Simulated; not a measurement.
# NaLaS2: the cell at several levels of theory, part 3 of 3

The system is NaLaS2 as one 4-atom ordering (R-3m) on the rocksalt lattice, a generated structure that needn't be the ground state.

Plane waves.

**4. Relaxation with PBEsol**

Start: the result of step 2.

Input file input.yaml:

```yaml
crystal:
  lattice:
    - [2.1164688035, 1.2219438334, 6.6607732053]
    - [-2.1164688035, 1.2219438334, 6.6607732053]
    - [0.0, -2.4438876669, 6.6607732053]
  atoms:
    - { symbol: Na, position: [1.0, 0.0, 0.0] }
    - { symbol: La, position: [0.5, 0.5, 0.5] }
    - { symbol: S, position: [0.2446388497, 0.2446388497, 0.2446388497] }
    - { symbol: S, position: [0.7553611503, 0.7553611503, 0.7553611503] }
kpoints:
  mp_grid: { grid: [6, 6, 6] }
hamiltonian:
  xc: pbesol
scf:
  occupations: { method: fermi_dirac, width: 0.02 }
relax:
  f_tol: 0.005
  cell: {}
```

The run is started by

```sh
> dft run input.yaml --threads 2 --pin off --max-ram 2211MiB --backend cpu --events-out ev --progress --plain --runs-dir out
```

The program printed:

```text
Warning: RAYON_NUM_THREADS=2 ignored (pool sized by the plan → 2); use --threads N
basis.fft_grid_basis auto: the FFT boxes are laid along the combinations [[1, 0, -1], [0, 1, -1], [0, 0, 1]] of the cell's own vectors, 4.233, 4.233 and 7.095 Å long. The dense box has 30×30×48 points. Along the cell's own vectors, as sized, it would have 48×48×48, 2.56 times as many. Of the 12 symmetry operations that the crystal satisfies within crystal.symmetry.tolerance (time reversal apart; of a slab, those that keep its plane) the dense box along the cell's own vectors carries 12, and the one as laid loses 8 of those. basis.fft_grid_basis: typed keeps the cell's own vectors: state it where this run's energies or levels are differenced outside the engine with another run's, or held beside a run that keeps those vectors.
Engine: dft, aarch64-unknown-linux-gnu
Pseudopotentials: kind: paw
Pseudopotential: Na, paw, valence charge 9, recommended cutoff 420 eV (normal), Na.paw
Pseudopotential: La, paw, valence charge 11, recommended cutoff 420 eV (normal), La.paw
Pseudopotential: S, paw, valence charge 6, recommended cutoff 420 eV (normal), S.paw
Functional definition: PBEsol
  exchange = pbesol_x
  correlation = pbesol_c
Crystal: 4 atoms, lattice volume = 103.357 Å³
Basis set: ecut = 420 eV, 2003 PW (Γ), FFT grids on a1−a3, a2−a3, a3, exchange–correlation on 60×60×96 points (8 copies of the dense FFT grid, shifted against one another)
Bands: 20, of which v1, the nominal top of the filled ones, is band 16 counted from 1 (15 counted from 0)
Symmetry: 12 space group operations
Space group: R-3m (ITA 166), of the structure as read, at distance tolerance 4.7e-5 Å
k-points: 32 of 216
Non-local potential: Na, projectors of the file, l = 0: 3, l = 1: 2, l = 2: 1
Non-local potential: La, projectors of the file, l = 0: 3, l = 1: 2, l = 2: 2, l = 3: 3
Non-local potential: S, projectors of the file, l = 0: 2, l = 1: 2, l = 2: 2
PAW form: soft (Blöchl's): semilocal exchange-correlation on the pseudo side does not see the compensation charge
PAW frozen core: Na, regenerated for the run's functional, and the local potential with it (the file was generated under x = pbe(κ = 0.804, μ = 0.2195149727645171), c = pbe(β = 0.06672455060314922))
PAW frozen core: La, regenerated for the run's functional, and the local potential with it (the file was generated under x = pbe(κ = 0.804, μ = 0.2195149727645171), c = pbe(β = 0.06672455060314922))
PAW frozen core: S, regenerated for the run's functional, and the local potential with it (the file was generated under x = pbe(κ = 0.804, μ = 0.2195149727645171), c = pbe(β = 0.06672455060314922))
PAW one-centre angular grid: Na, 110 points (default); XC on 64 Gauss nodes
PAW one-centre angular grid: La, 590 points (default); XC on 64 Gauss nodes
PAW one-centre angular grid: S, 110 points (default); XC on 64 Gauss nodes
Initial density: superposition of atomic densities (neutral atoms: chi_scale 0, normalization atom), corrected by the library's trained network
Initial wavefunctions: pseudopotential atomic-orbital guess
Functional: x = pbesol(κ = 0.804, μ = 0.12345679012345678), c = pbesol(β = 0.046)
SCF iter   1: F=—  HF=-9414.350539 eV  |F-HF|=—  |Δ(HF+E_count)|=         —  Δρ=4.25e-3  dr2=3.72e-2  ethr=1.77e-3  ⟨swp⟩=5.3  Hψ=2717  notcnv=0
preconditioner: auto → Resta (q_TF=auto, 2.244 Å⁻¹)  ε∞=4.0  [insulator: Δε(μ)=2.426 eV  Ē_g=9.933 eV  σ=0.020 eV  W_gap=1.00  n_scr=22 (ndim 8)  ℏωp=17.1 eV  f_vac=0.002  D(μ)=0.00/eV (n_scr^D=0)  ε∞_Penn≈4.0]
SCF iter   2: F=—  HF=-9414.339426 eV  |F-HF|=—  |Δ(HF+E_count)|=   1.11e-2  Δρ=1.38e-3  dr2=2.73e-3  ethr=1.16e-4  ⟨swp⟩=3.0  Hψ=1335  notcnv=0
SCF iter   3: F=—  HF=-9414.339038 eV  |F-HF|=—  |Δ(HF+E_count)|=   3.88e-4  Δρ=5.77e-4  dr2=3.96e-4  ethr=8.53e-6  ⟨swp⟩=2.2  Hψ=1206  notcnv=0
SCF iter   4: F=—  HF=-9414.339082 eV  |F-HF|=—  |Δ(HF+E_count)|=   4.36e-5  Δρ=1.35e-4  dr2=2.23e-5  ethr=1.24e-6  ⟨swp⟩=2.8  Hψ=1202  notcnv=0
SCF iter   5: F=—  HF=-9414.339097 eV  |F-HF|=—  |Δ(HF+E_count)|=   1.54e-5  Δρ=3.81e-5  dr2=1.11e-6  ethr=6.96e-8  ⟨swp⟩=2.0  Hψ=1090  notcnv=0
SCF iter   6: F=—  HF=-9414.339098 eV  |F-HF|=—  |Δ(HF+E_count)|=   6.55e-7  Δρ=1.15e-5  dr2=1.20e-7  ethr=3.13e-10  ⟨swp⟩=5.0  Hψ=2532  notcnv=0
SCF iter   7: F=-9414.339098 eV  HF=-9414.339098 eV  |F-HF|=3.91e-10  |Δ(HF+E_count)|=   1.31e-7  Δρ=1.92e-6  dr2=4.12e-9  ethr=3.13e-10  ⟨swp⟩=4.1  Hψ=2115  notcnv=0
SCF 1 converged in 7 iterations: F = -9414.339098 eV  dr2 = 4.12e-9
relax step   1: F+E_penalty+E_count = -9414.33909810 eV  Δ(F+E_penalty+E_count) = +0.000e0 eV  max|allowed force component| = 1.767e-1 eV/Å  Δτ_max = 0.0000 Å  P = -2.010 GPa  Ω = 103.357 Å³  (7 SCF iters, dr2 threshold 1.00e-7 eV, accepted)
Crystal: 4 atoms, lattice volume = 97.701 Å³
Basis set: ecut = 420 eV, 1887 PW (Γ), FFT grids on a1−a3, a2−a3, a3, exchange–correlation on 60×60×96 points (8 copies of the dense FFT grid, shifted against one another)
Initial density: handed on by an earlier stage of this run
Initial wavefunctions: those handed on with the density
iter 1 solved again at ethr=1.61e-4 eV; its pass at ethr=3.10e-3 eV (dr2=5.16e-2 eV) is discarded
SCF iter   1: F=—  HF=-9414.333734 eV  |F-HF|=—  |Δ(HF+E_count)|=         —  Δρ=3.24e-3  dr2=5.25e-2  ethr=1.61e-4  ⟨swp⟩=1.2  Hψ=4901  notcnv=0
preconditioner: auto → Resta (q_TF=auto, 2.265 Å⁻¹)  ε∞=4.0  [insulator: Δε(μ)=2.562 eV  Ē_g=10.163 eV  σ=0.020 eV  W_gap=1.00  n_scr=22 (ndim 8)  ℏωp=17.6 eV  f_vac=0.000  D(μ)=0.00/eV (n_scr^D=0)  ε∞_Penn≈4.0]
SCF iter   2: F=—  HF=-9414.322171 eV  |F-HF|=—  |Δ(HF+E_count)|=   1.16e-2  Δρ=1.28e-3  dr2=4.00e-3  ethr=1.61e-4  ⟨swp⟩=3.2  Hψ=1096  notcnv=0
SCF iter   3: F=—  HF=-9414.321357 eV  |F-HF|=—  |Δ(HF+E_count)|=   8.14e-4  Δρ=6.02e-4  dr2=5.90e-4  ethr=1.25e-5  ⟨swp⟩=2.1  Hψ=1077  notcnv=0
SCF iter   4: F=—  HF=-9414.321303 eV  |F-HF|=—  |Δ(HF+E_count)|=   5.43e-5  Δρ=1.30e-4  dr2=2.28e-5  ethr=1.84e-6  ⟨swp⟩=2.1  Hψ=1099  notcnv=0
SCF iter   5: F=—  HF=-9414.321321 eV  |F-HF|=—  |Δ(HF+E_count)|=   1.82e-5  Δρ=3.24e-5  dr2=9.81e-7  ethr=7.12e-8  ⟨swp⟩=2.0  Hψ=1112  notcnv=0
SCF iter   6: F=-9414.321322 eV  HF=-9414.321322 eV  |F-HF|=1.70e-8  |Δ(HF+E_count)|=   1.45e-6  Δρ=4.68e-6  dr2=2.31e-8  ethr=1.25e-9  ⟨swp⟩=4.0  Hψ=2286  notcnv=0
SCF 2 converged in 6 iterations: F = -9414.321322 eV  dr2 = 2.31e-8
relax step   2: F+E_penalty+E_count = -9414.32132240 eV  Δ(F+E_penalty+E_count) = +1.778e-2 eV  max|allowed force component| = 5.206e-1 eV/Å  Δτ_max = 0.0534 Å  P = +2.289 GPa  Ω = 97.701 Å³  energy of the carried Pulay correction = +8.750e-5 eV  (6 SCF iters, dr2 threshold 4.00e-7 eV, rejected (line search))
Crystal: 4 atoms, lattice volume = 100.507 Å³
Basis set: ecut = 420 eV, 1955 PW (Γ), FFT grids on a1−a3, a2−a3, a3, exchange–correlation on 60×60×96 points (8 copies of the dense FFT grid, shifted against one another)
iter 1 solved again at ethr=7.96e-5 eV; its pass at ethr=3.10e-3 eV (dr2=2.55e-2 eV) is discarded
SCF iter   1: F=—  HF=-9414.367924 eV  |F-HF|=—  |Δ(HF+E_count)|=         —  Δρ=2.19e-3  dr2=2.53e-2  ethr=7.96e-5  ⟨swp⟩=1.1  Hψ=5028  notcnv=0
preconditioner: auto → Resta (q_TF=auto, 2.254 Å⁻¹)  ε∞=3.9  [insulator: Δε(μ)=2.527 eV  Ē_g=10.169 eV  σ=0.020 eV  W_gap=1.00  n_scr=22 (ndim 8)  ℏωp=17.4 eV  f_vac=0.000  D(μ)=0.00/eV (n_scr^D=0)  ε∞_Penn≈3.9]
SCF iter   2: F=—  HF=-9414.362370 eV  |F-HF|=—  |Δ(HF+E_count)|=   5.55e-3  Δρ=8.91e-4  dr2=1.89e-3  ethr=7.91e-5  ⟨swp⟩=3.4  Hψ=1108  notcnv=0
SCF iter   3: F=—  HF=-9414.361992 eV  |F-HF|=—  |Δ(HF+E_count)|=   3.78e-4  Δρ=4.29e-4  dr2=3.11e-4  ethr=5.91e-6  ⟨swp⟩=2.0  Hψ=981  notcnv=0
SCF iter   4: F=—  HF=-9414.361953 eV  |F-HF|=—  |Δ(HF+E_count)|=   3.90e-5  Δρ=7.60e-5  dr2=7.26e-6  ethr=9.72e-7  ⟨swp⟩=2.2  Hψ=1044  notcnv=0
SCF iter   5: F=—  HF=-9414.361959 eV  |F-HF|=—  |Δ(HF+E_count)|=   5.79e-6  Δρ=2.09e-5  dr2=3.98e-7  ethr=2.27e-8  ⟨swp⟩=2.0  Hψ=1105  notcnv=0
SCF iter   6: F=—  HF=-9414.361960 eV  |F-HF|=—  |Δ(HF+E_count)|=   1.63e-6  Δρ=4.99e-6  dr2=1.50e-8  ethr=1.24e-9  ⟨swp⟩=2.0  Hψ=1088  notcnv=0
SCF iter   7: F=—  HF=-9414.361960 eV  |F-HF|=—  |Δ(HF+E_count)|=   3.76e-9  Δρ=1.60e-6  dr2=1.79e-9  ethr=4.70e-11  ⟨swp⟩=2.0  Hψ=1105  notcnv=0
SCF iter   8: F=—  HF=-9414.361960 eV  |F-HF|=—  |Δ(HF+E_count)|=   1.47e-9  Δρ=3.44e-7  dr2=1.47e-10  ethr=5.59e-12  ⟨swp⟩=2.0  Hψ=1152  notcnv=0
SCF iter   9: F=-9414.361960 eV  HF=-9414.361960 eV  |F-HF|=0.00e0  |Δ(HF+E_count)|=  1.29e-10  Δρ=7.77e-8  dr2=1.09e-11  ethr=1.00e-12  ⟨swp⟩=4.2  Hψ=2297  notcnv=0
SCF 3 converged in 9 iterations: F = -9414.361960 eV  dr2 = 1.09e-11
relax step   3: F+E_penalty+E_count = -9414.36196016 eV  Δ(F+E_penalty+E_count) = -2.286e-2 eV  max|allowed force component| = 2.558e-2 eV/Å  Δτ_max = 0.0005 Å  P = -0.532 GPa  Ω = 100.507 Å³  energy of the carried Pulay correction = +4.347e-5 eV  (9 SCF iters, accepted)
Crystal: 4 atoms, lattice volume = 99.191 Å³
Basis set: ecut = 420 eV, 1899 PW (Γ), FFT grids on a1−a3, a2−a3, a3, exchange–correlation on 60×60×96 points (8 copies of the dense FFT grid, shifted against one another)
iter 1 solved again at ethr=2.86e-6 eV; its pass at ethr=3.10e-3 eV (dr2=9.15e-4 eV) is discarded
SCF iter   1: F=—  HF=-9414.364336 eV  |F-HF|=—  |Δ(HF+E_count)|=         —  Δρ=5.39e-4  dr2=8.46e-4  ethr=2.86e-6  ⟨swp⟩=2.2  Hψ=4851  notcnv=0
preconditioner: auto → Resta (q_TF=auto, 2.259 Å⁻¹)  ε∞=4.0  [insulator: Δε(μ)=2.465 eV  Ē_g=10.108 eV  σ=0.020 eV  W_gap=1.00  n_scr=22 (ndim 8)  ℏωp=17.5 eV  f_vac=0.000  D(μ)=0.00/eV (n_scr^D=0)  ε∞_Penn≈4.0]
SCF iter   2: F=—  HF=-9414.364159 eV  |F-HF|=—  |Δ(HF+E_count)|=   1.77e-4  Δρ=2.34e-4  dr2=7.37e-5  ethr=2.64e-6  ⟨swp⟩=2.2  Hψ=965  notcnv=0
SCF iter   3: F=—  HF=-9414.364148 eV  |F-HF|=—  |Δ(HF+E_count)|=   1.12e-5  Δρ=8.96e-5  dr2=9.65e-6  ethr=2.30e-7  ⟨swp⟩=2.0  Hψ=841  notcnv=0
SCF iter   4: F=—  HF=-9414.364151 eV  |F-HF|=—  |Δ(HF+E_count)|=   3.10e-6  Δρ=2.71e-5  dr2=9.45e-7  ethr=3.02e-8  ⟨swp⟩=2.0  Hψ=1097  notcnv=0
SCF iter   5: F=-9414.364152 eV  HF=-9414.364152 eV  |F-HF|=2.03e-8  |Δ(HF+E_count)|=   7.06e-7  Δρ=5.57e-6  dr2=2.70e-8  ethr=1.25e-9  ⟨swp⟩=4.0  Hψ=2289  notcnv=0
SCF 4 converged in 5 iterations: F = -9414.364152 eV  dr2 = 2.70e-8
relax step   4: F+E_penalty+E_count = -9414.36415178 eV  Δ(F+E_penalty+E_count) = -2.192e-3 eV  max|allowed force component| = 4.304e-3 eV/Å  Δτ_max = 0.0072 Å  P = +0.040 GPa  Ω = 99.191 Å³  energy of the carried Pulay correction = +6.397e-5 eV  (5 SCF iters, dr2 threshold 4.00e-7 eV, accepted)
Crystal: 4 atoms, lattice volume = 99.210 Å³
iter 1 solved again at ethr=1.89e-8 eV; its pass at ethr=3.10e-3 eV (dr2=6.05e-6 eV) is discarded
SCF iter   1: F=—  HF=-9414.364200 eV  |F-HF|=—  |Δ(HF+E_count)|=         —  Δρ=6.46e-5  dr2=3.56e-6  ethr=1.89e-8  ⟨swp⟩=3.0  Hψ=5040  notcnv=0
preconditioner: auto → Resta (q_TF=auto, 2.259 Å⁻¹)  ε∞=4.0  [insulator: Δε(μ)=2.471 eV  Ē_g=10.116 eV  σ=0.020 eV  W_gap=1.00  n_scr=22 (ndim 8)  ℏωp=17.5 eV  f_vac=0.000  D(μ)=0.00/eV (n_scr^D=0)  ε∞_Penn≈4.0]
SCF iter   2: F=—  HF=-9414.364196 eV  |F-HF|=—  |Δ(HF+E_count)|=   4.08e-6  Δρ=3.57e-5  dr2=9.77e-7  ethr=1.11e-8  ⟨swp⟩=2.1  Hψ=894  notcnv=0
SCF iter   3: F=—  HF=-9414.364196 eV  |F-HF|=—  |Δ(HF+E_count)|=   5.47e-7  Δρ=8.24e-6  dr2=9.10e-8  ethr=3.05e-9  ⟨swp⟩=2.0  Hψ=890  notcnv=0
SCF iter   4: F=-9414.364196 eV  HF=-9414.364196 eV  |F-HF|=6.20e-9  |Δ(HF+E_count)|=   5.06e-8  Δρ=2.49e-6  dr2=1.21e-8  ethr=4.03e-11  ⟨swp⟩=3.0  Hψ=2706  notcnv=0
SCF 5 converged in 4 iterations: F = -9414.364196 eV  dr2 = 1.21e-8
relax step   5: F+E_penalty+E_count = -9414.36419634 eV  Δ(F+E_penalty+E_count) = -4.456e-5 eV  max|allowed force component| = 4.329e-3 eV/Å  Δτ_max = 0.0001 Å  P = +0.008 GPa  Ω = 99.210 Å³  energy of the carried Pulay correction = +6.368e-5 eV  (4 SCF iters, dr2 threshold 1.29e-8 eV, accepted)
Initial wavefunctions: pseudopotential atomic-orbital guess (no wavefunctions were taken with the density)
iter 1 solved again at ethr=4.39e-7 eV; its pass at ethr=3.10e-3 eV (dr2=1.41e-4 eV) is discarded
SCF iter   1: F=—  HF=-9414.364134 eV  |F-HF|=—  |Δ(HF+E_count)|=         —  Δρ=1.08e-5  dr2=2.54e-8  ethr=4.39e-7  ⟨swp⟩=3.0  Hψ=4655  notcnv=0
eigensolver tolerance schedule: the retry pair's looser diagonalisation over-reported the residual by 5526.24 of it (diagonalisation noise at 3.61 of the residual, at the tolerance the schedule requests for it); recorded, not acted on — ethr = c·dr2/N_el stays at c = 1.0e-1
SCF iter   2: F=—  HF=-9414.364130 eV  |F-HF|=—  |Δ(HF+E_count)|=   4.50e-6  Δρ=5.51e-6  dr2=5.49e-9  ethr=7.95e-11  ⟨swp⟩=3.1  Hψ=1489  notcnv=0
SCF iter   3: F=—  HF=-9414.364130 eV  |F-HF|=—  |Δ(HF+E_count)|=   1.38e-8  Δρ=1.03e-6  dr2=7.98e-10  ethr=1.72e-11  ⟨swp⟩=2.2  Hψ=1102  notcnv=0
SCF iter   4: F=—  HF=-9414.364130 eV  |F-HF|=—  |Δ(HF+E_count)|=  2.73e-10  Δρ=2.61e-7  dr2=8.46e-11  ethr=2.49e-12  ⟨swp⟩=2.0  Hψ=1152  notcnv=0
SCF iter   5: F=-9414.364130 eV  HF=-9414.364130 eV  |F-HF|=5.46e-12  |Δ(HF+E_count)|=  4.37e-11  Δρ=9.33e-8  dr2=1.03e-11  ethr=1.00e-12  ⟨swp⟩=4.0  Hψ=2296  notcnv=0
SCF 6 converged in 5 iterations: F = -9414.364130 eV  dr2 = 1.03e-11
relax step   6: F+E_penalty+E_count = -9414.36412977 eV  Δ(F+E_penalty+E_count) = +6.656e-5 eV  max|allowed force component| = 4.378e-3 eV/Å  Δτ_max = 0.0000 Å  P = +0.009 GPa  Ω = 99.210 Å³  stress off target by 1.02e-2 GPa  SCF on the basis re-selected at this cell (its energy is not comparable with the rows above)  (5 SCF iters)
basis re-selected at this cell: Δ(F+E_penalty+E_count) = +6.656e-5 eV, ΔP = +0.001 GPa vs the last step (what re-selecting the basis moved, of the pressure what is left beyond the Pulay correction that the steps carried, after the strain that the cell walked since its last selection, with what the two solves' SCF thresholds leave and, on support functions, any second-order correction that the steps lacked; it is no measure of the basis error at this ecutwfc). This SCF's stress stands 1.02e-2 GPa from its target on what of the cell is left free (relax.cell.stress_tol is 5.00e-2 GPa) and its largest allowed force component is 4.38e-3 eV/Å (relax.f_tol is 5.00e-3 eV/Å): within both
SCF converged after 5 iterations
Free energy (F): -9414.364130 eV
Harris-Foulkes:  -9414.364130 eV  (|F-HF|=5.46e-12)
Internal energy: -9414.364130 eV  (E = F + TS)
E sigma→0 (E₀):  -9414.364130 eV
Fermi energy:    6.727030 eV
--- Per-component energies (eV) ---
  E_band       = -260.205047
  E_kinetic    = 527.605523
  E_local      = -1891.869892  (includes V_loc(G=0)·N_el)
  E_nonlocal   = 271.197667
  E_hartree    = 660.692744
  E_xc         = -370.278713
  E_vxc        = -373.267417  (∫ρ·V_xc dr)
  E_paw        = -6751.558066  (= ΣΔE_a)
  E_vpaw       = -115.256396  (= ΣTr[D̂ρ^β])
  E_aug_tail   = -0.000034  (compensation charges beyond the density's cutoff)
  E_ewald      = -1860.501463
  E_core_change = 0.348102  (= ΣΔE_core)
  E_smearing   = -0.000000  (= −TS)
  E_closure    = -0.000000  (closes the sum)
  Σ components = -9414.364130   (vs F -9414.364130, Δ=0.00e0)
--- Forces (eV/Å), atoms counted from 1 ---
  atom   1  Na     0.00000000     0.00000000     0.00000000
  atom   2  La     0.00000000     0.00000000     0.00000000
  atom   3  S      0.00000000    -0.00000000     0.00437837
  atom   4  S     -0.00000000     0.00000000    -0.00437837
  max |Σ_I F_I| component: 9.25e-18 eV/Å
--- Stress (GPa, compression-positive) ---
        0.010199       0.000000       0.000000
        0.000000       0.010199       0.000000
        0.000000       0.000000       0.006757
  P = ⅓ Tr σ = 0.0091 GPa (0.091 kbar)
--- Relaxed structure (5 steps of the walk, 4 accepted, 1 SCFs on fresh bases) ---
  F+E_penalty+E_count = -9414.36412977 eV   max|allowed force component| = 4.378e-3 eV/Å   (the final SCF, on the basis selected at the relaxed cell)
  cell:  # Å, volume = 99.2097 Å³
    - [2.093517203377298, 1.2086927209066445, 6.534470548380838]
    - [-2.093517203377298, 1.2086927209066445, 6.534470548380838]
    - [9.693483135127626e-35, -2.417385441862341, 6.534470548371765]
  atoms:
    - { symbol: Na, position: [1.0, 5.551115123125783e-17, 0.0] }
    - { symbol: La, position: [0.5000000000000001, 0.5000000000000001, 0.5000000000000001] }
    - { symbol: S, position: [0.24502008855315557, 0.24502008855315557, 0.24502008855315555] }
    - { symbol: S, position: [0.7549799114468444, 0.7549799114468444, 0.7549799114468445] }
```

It took 11 s on 2 threads of Arm Neoverse V2, shared host; peak memory 0.4 GiB.

Ionic steps:

```csv
step,energy change (meV/atom),largest force (eV/Å),pressure (GPa),volume (Å³/atom)
1,0.0,0.1767,-2.01,25.839
2*,4.4,0.5206,2.29,24.425
3,-5.7,0.0256,-0.53,25.127
4,-6.3,0.0043,0.04,24.798
5,-6.3,0.0043,0.01,24.802
6,-6.3,0.0044,0.01,24.802
```

A star marks a trial step that the optimiser took back.

The table lists every geometry solved, with passes on a fresh basis, whose energies don't compare exactly with the rows above.

|  | before | after | change |
| --- | --- | --- | --- |
| a (Å) | 4.233 | 4.187 | -1.08 % |
| c (Å) | 19.982 | 19.603 | -1.90 % |
| volume (Å³/atom) | 25.839 | 24.802 | -4.01 % |
| shortest distance (Å) | 2.898 | 2.864 | -1.18 % |
| space group | R-3m | R-3m | same |

**5. The cells side by side**

The summary covers parts 1 to 3.

| level | a (Å) | c (Å) | volume (Å³/atom) | space group | SCF geometries |
| --- | --- | --- | --- | --- | --- |
| PBE | 4.233 | 19.982 | 25.839 | R-3m | 6 |
| r2SCAN | 4.225 | 19.847 | 25.564 | R-3m | 5 |
| PBEsol | 4.187 | 19.603 | 24.802 | R-3m | 6 |

In words: From the start to the first minimum the volume moved by -1.2 %. PBEsol gives the smallest cell and PBE the largest; they differ by 4.2 % in volume, a mean of 1.4 % in length.
